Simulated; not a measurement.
This script for a polarisability from point charges of AlFH3NTe, SMILES [NH2][Al]([F])[TeH] with the program through its Python package holds a mistake.

Script `field.py`:
```python
from dataclasses import dataclass
import warnings

import dft as az
import numpy as np


@dataclass(frozen=True)
class Settings:
    basis_set: str = "def2-SVP"
    xc: str = "pbe0"


cfg = Settings()


def main() -> None:
    warnings.simplefilter("ignore", az.DeckWarning)

    geometry_ang = [
        ("N", [-0.5646, 1.1907, 0.7979]),
        ("Al", [0.5718, -0.164, 0.2497]),
        ("F", [2.2351, -0.1872, 0.8514]),
        ("Te", [-0.1824, -2.018, -1.3729]),
        ("H", [-0.7295, 1.1441, 1.8026]),
        ("H", [-1.5405, 1.0405, 0.3529]),
        ("H", [0.2714, -1.074, -2.7272]),
    ]
    alfh3nte = az.Crystal.molecule()
    for symbol, xyz in geometry_ang:
        alfh3nte = alfh3nte.atom(symbol, xyz)

    setup = (
        alfh3nte.calculation()
        .basis(gaussian=cfg.basis_set)
        .functional(cfg.xc)
    )
    centre = np.mean([site.position_ang for site in alfh3nte.cartesian_sites], axis=0)
    field = 2 * 14.399645 * 3.0 / 25.0 ** 2


    def dipole(axis, sign):
        arm = 25.0 * np.eye(3)[axis]
        pair = [{"charge": sign * 3.0, "position_ang": (centre - arm).tolist()}, {"charge": -sign * 3.0, "position_ang": (centre + arm).tolist()}]
        deck = setup.input().set(az.key.basis.gaussian.point_charges, pair)
        return np.array(az.Session.from_dict(deck).plan().execute().report["charge_distribution"]["dipole_moment_e_ang"])


    print(f"field {field:.4f} V/A")
    alpha = np.array([(dipole(axis, 1) - dipole(axis, -1)) / (2 * field) * 14.399645 for axis in range(3)])
    print("polarisability tensor (A^3)")
    print(np.array2string(alpha, precision=3, suppress_small=True))
    print(f"mean {np.trace(alpha) / 3:.3f} A^3 = {np.trace(alpha) / 3 / 0.14818471:.2f} bohr^3")


if __name__ == "__main__":
    main()
```

```console
$ python field.py
field 0.1382 V/A
Traceback (most recent call last):
  File "field.py", line 57, in <module>
    main()
    ~~~~^^
  File "field.py", line 50, in main
    alpha = np.array([(dipole(axis, 1) - dipole(axis, -1)) / (2 * field) * 14.399645 for axis in range(3)])
                       ~~~~~~^^^^^^^^^
  File "field.py", line 46, in dipole
    return np.array(az.Session.from_dict(deck).plan().execute().report["charge_distribution"]["dipole_moment_e_ang"])
                    ~~~~~~~~~~~~~~~~~~~~~~~~~~~~~~~~~~~~~~~~~~~~~~~~~~^^^^^^^^^^^^^^^^^^^^^^^
KeyError: 'charge_distribution'
$ echo $?
1
```

Why does it end like this?

The fault: the script reads a product that it never asked for. The correction:

```diff
--- before
+++ after
@@ -36,2 +36,3 @@
         .functional(cfg.xc)
+        .forces()
     )
```

After the fix:

```console
$ python field.py
field 0.1382 V/A
polarisability tensor (A^3)
[[ 7.963  0.239  0.373]
 [ 0.252 10.485  2.058]
 [ 0.339  2.026  9.6  ]]
mean 9.350 A^3 = 63.09 bohr^3
```

Reading the output:
- The geometry is a force-field or estimated start, not a minimum of this method, and the basis set is short of its limit. The field of two point charges is only nearly even.
- def2 sets replace the cores of elements past krypton by effective core potentials.
- Without diffuse functions polarisabilities are unreliable, as a rule too low, and they change with the bond lengths of this unrelaxed start.
- The whole script took 40 s on 1 thread of Arm Neoverse N1, with other jobs on the host, peak memory 0.24 GiB.
